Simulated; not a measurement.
# CH6GeN2: geometry optimisation from a Python script

What geometry does CH6GeN2 take? Wanted for CH6GeN2: a geometry optimisation. SMILES: N=[CH][GeH2][NH2].

Program: an electronic-structure code through its Python package. Level of theory: PBE+D3(BJ)/def2-SVP. These are calculated values, not measurements.

### 1 Starting point

Bond lengths: N1–C2 1.282 Å, C2–Ge3 1.925 Å, Ge3–N4 1.864 Å, N1–H5 1.030 Å, C2–H6 1.084 Å, Ge3–H7 1.550 Å, Ge3–H8 1.550 Å, N4–H9 1.044 Å, N4–H10 1.044 Å. Angles: N1–C2–Ge3 120.8°, N1–C2–H6 119.7°, Ge3–C2–H6 119.4°, C2–N1–H5 121.2°, C2–Ge3–N4 109.6°, C2–Ge3–H7 109.4°, C2–Ge3–H8 109.4°, N4–Ge3–H7 109.4°, N4–Ge3–H8 109.5°, H7–Ge3–H8 109.6°, Ge3–N4–H9 106.8°, Ge3–N4–H10 106.7°, H9–N4–H10 106.8°.

No structure file is read: the coordinates are typed or built in the script.

### 2 Script

opt_ch6gen2.py

```python
# -*- coding: utf-8 -*-
'''Geometry optimisation of CH6GeN2.'''

import dft
import numpy as np

BASIS_SET = 'def2-SVP'
FUNCTIONAL = 'pbe'
DISPERSION = 'd3bj'

GEOMETRY = '''
N     1.97420    0.46780    0.14020
C     1.13320   -0.32210    0.70010
Ge   -0.54500   -0.73790   -0.14650
N    -1.52670    0.82850   -0.38890
H     1.77410    0.89880   -0.77400
H     1.36790   -0.76320    1.66240
H    -1.34600   -1.71490    0.75120
H    -0.27780   -1.39810   -1.52310
H    -0.93890    1.46500   -0.97200
H    -1.61490    1.27610    0.55060
'''


def main():
    system = dft.Crystal.molecule()
    for line in GEOMETRY.strip().splitlines():
        symbol, *xyz = line.split()
        system = system.atom(symbol, [float(v) for v in xyz])

    calc = system.calculation()
    calc = calc.basis(gaussian=BASIS_SET)
    calc = calc.functional(FUNCTIONAL, dispersion=DISPERSION)
    calc = calc.accuracy('high')
    symbols = [site.symbol for site in system.cartesian_sites]
    start = np.array([site.position_ang for site in system.cartesian_sites], dtype=float)
    report = calc.relax(force_tolerance=0.02, max_steps=100).run(threads=1).report
    end = np.array(report['positions_ang'])

    for key in ('converged', 'free_energy_ev', 'reference_energy_ev', 'n_frozen', 'n_occupied', 'n_virtual'):
        print(f'{key:22s} {report[key]}')

    print('bond        before    after (A)')
    for i, j in [(0, 1), (0, 4), (1, 2), (1, 5), (2, 3), (2, 6), (2, 7), (3, 8), (3, 9)]:
        d0, d1 = (np.linalg.norm(xyz[i] - xyz[j]) for xyz in (start, end))
        print(f'{symbols[i]}{i}-{symbols[j]}{j}'.ljust(10), f'{d0:8.4f} {d1:8.4f}')


if __name__ == '__main__':
    main()
```

### 3 The calls as engine input

The package turns the script's settings into the engine's input:

```yaml
crystal:
  periodic: [false, false, false]
  atoms:
    - { symbol: "N", position_ang: [1.9742, 0.4678, 0.1402] }
    - { symbol: C, position_ang: [1.1332, -0.3221, 0.7001] }
    - { symbol: Ge, position_ang: [-0.545, -0.7379, -0.1465] }
    - { symbol: "N", position_ang: [-1.5267, 0.8285, -0.3889] }
    - { symbol: H, position_ang: [1.7741, 0.8988, -0.774] }
    - { symbol: H, position_ang: [1.3679, -0.7632, 1.6624] }
    - { symbol: H, position_ang: [-1.346, -1.7149, 0.7512] }
    - { symbol: H, position_ang: [-0.2778, -1.3981, -1.5231] }
    - { symbol: H, position_ang: [-0.9389, 1.465, -0.972] }
    - { symbol: H, position_ang: [-1.6149, 1.2761, 0.5506] }
accuracy: high
basis:
  gaussian:
    orbitals: def2-SVP
hamiltonian:
  xc: pbe
  dispersion: d3bj
relax:
  f_tol: 0.02
  max_steps: 100
```

### 4 Running it

Started as:

```bash
$ python opt_ch6gen2.py
```

The log of the run:

```text
converged              True
free_energy_ev         -60608.57005238083
reference_energy_ev    -60608.3734294339
n_frozen               0
n_occupied             [29, 29]
n_virtual              [75, 75]
bond        before    after (A)
N0-C1        1.2825   1.2814
N0-H4        1.0303   1.0447
C1-Ge2       1.9251   1.9977
C1-H5        1.0843   1.1152
Ge2-N3       1.8644   1.8536
Ge2-H6       1.5498   1.5521
Ge2-H7       1.5499   1.5521
N3-H8        1.0443   1.0247
N3-H9        1.0444   1.0247
```

It took 6 min on 1 thread of Arm Neoverse V1, shared host; peak memory 0.41 GiB.

Lines on the test bed's own set-up are left out of the output.

A comment line of the script is reworded here; the code is as run.

### 5 What the engine kept of the run

The report of the run holds:

```tsv
item	value
SCF cycles in all	287
orbitals	104
total energy (eV)	-60608.57005
```

### 6 How the relaxation went

The steps of the relaxation:

```csv
step,E - E(step 1) (eV),largest force component (eV/Å)
1,0.0000,1.6446
2,-0.1564,0.7096
3,-0.1464,0.9980
4,-0.2051,0.3976
5,-0.2102,0.1151
6,-0.2136,0.0565
7,-0.2145,0.0250
8,-0.2153,0.0699
9,-0.2119,0.5332
10,-0.2172,0.0488
11,-0.2198,0.1174
12,-0.2200,0.4182
13,-0.2319,0.2425
14,-0.2249,0.9295
15,-0.2448,0.1343
16,-0.2525,0.2029
17,-0.2662,0.2169
18,-0.2840,0.4463
19,-0.2914,0.7411
20,-0.2753,1.1077
21,-0.2983,0.6260
22,-0.3079,0.0688
23,-0.3078,0.0475
24,-0.3087,0.0127
25,-0.3090,0.0531
26,-0.3089,0.0466
27,-0.3091,0.0265
28,-0.3092,0.0032
```

Step 1 is the start. Steps 3, 9, 14, 20, 23, 26 were tried and not accepted.

Before: Bond lengths: N1–C2 1.282 Å, C2–Ge3 1.925 Å, Ge3–N4 1.864 Å, N1–H5 1.030 Å, C2–H6 1.084 Å, Ge3–H7 1.550 Å, Ge3–H8 1.550 Å, N4–H9 1.044 Å, N4–H10 1.044 Å. Angles: N1–C2–Ge3 120.8°, N1–C2–H6 119.7°, Ge3–C2–H6 119.4°, C2–N1–H5 121.2°, C2–Ge3–N4 109.6°, C2–Ge3–H7 109.4°, C2–Ge3–H8 109.4°, N4–Ge3–H7 109.4°, N4–Ge3–H8 109.5°, H7–Ge3–H8 109.6°, Ge3–N4–H9 106.8°, Ge3–N4–H10 106.7°, H9–N4–H10 106.8°.

After: Bond lengths: N1–C2 1.281 Å, C2–Ge3 1.998 Å, Ge3–N4 1.854 Å, N1–H5 1.045 Å, C2–H6 1.115 Å, Ge3–H7 1.552 Å, Ge3–H8 1.552 Å, N4–H9 1.025 Å, N4–H10 1.025 Å. Angles: N1–C2–Ge3 122.4°, N1–C2–H6 117.3°, Ge3–C2–H6 120.2°, C2–N1–H5 108.8°, C2–Ge3–N4 108.6°, C2–Ge3–H7 111.5°, C2–Ge3–H8 111.5°, N4–Ge3–H7 107.2°, N4–Ge3–H8 107.1°, H7–Ge3–H8 110.7°, Ge3–N4–H9 116.0°, Ge3–N4–H10 116.0°, H9–N4–H10 109.3°.

### 7 Outcome

```
                    quantity           value
                total energy  -60608.5701 eV
               dipole moment          1.05 D
     moves of the relaxation              21
               energy gained        0.309 eV
last largest force component     0.0032 eV/Å
```

**Reading.** After 21 moves the largest shift is 1.236 Å, of atom 5 (H). Reading the output:
- The end point is the stationary point reached from this start; no frequency run checks that it is a minimum, and the basis set is modest.
- Total less reference energy is the dispersion correction.
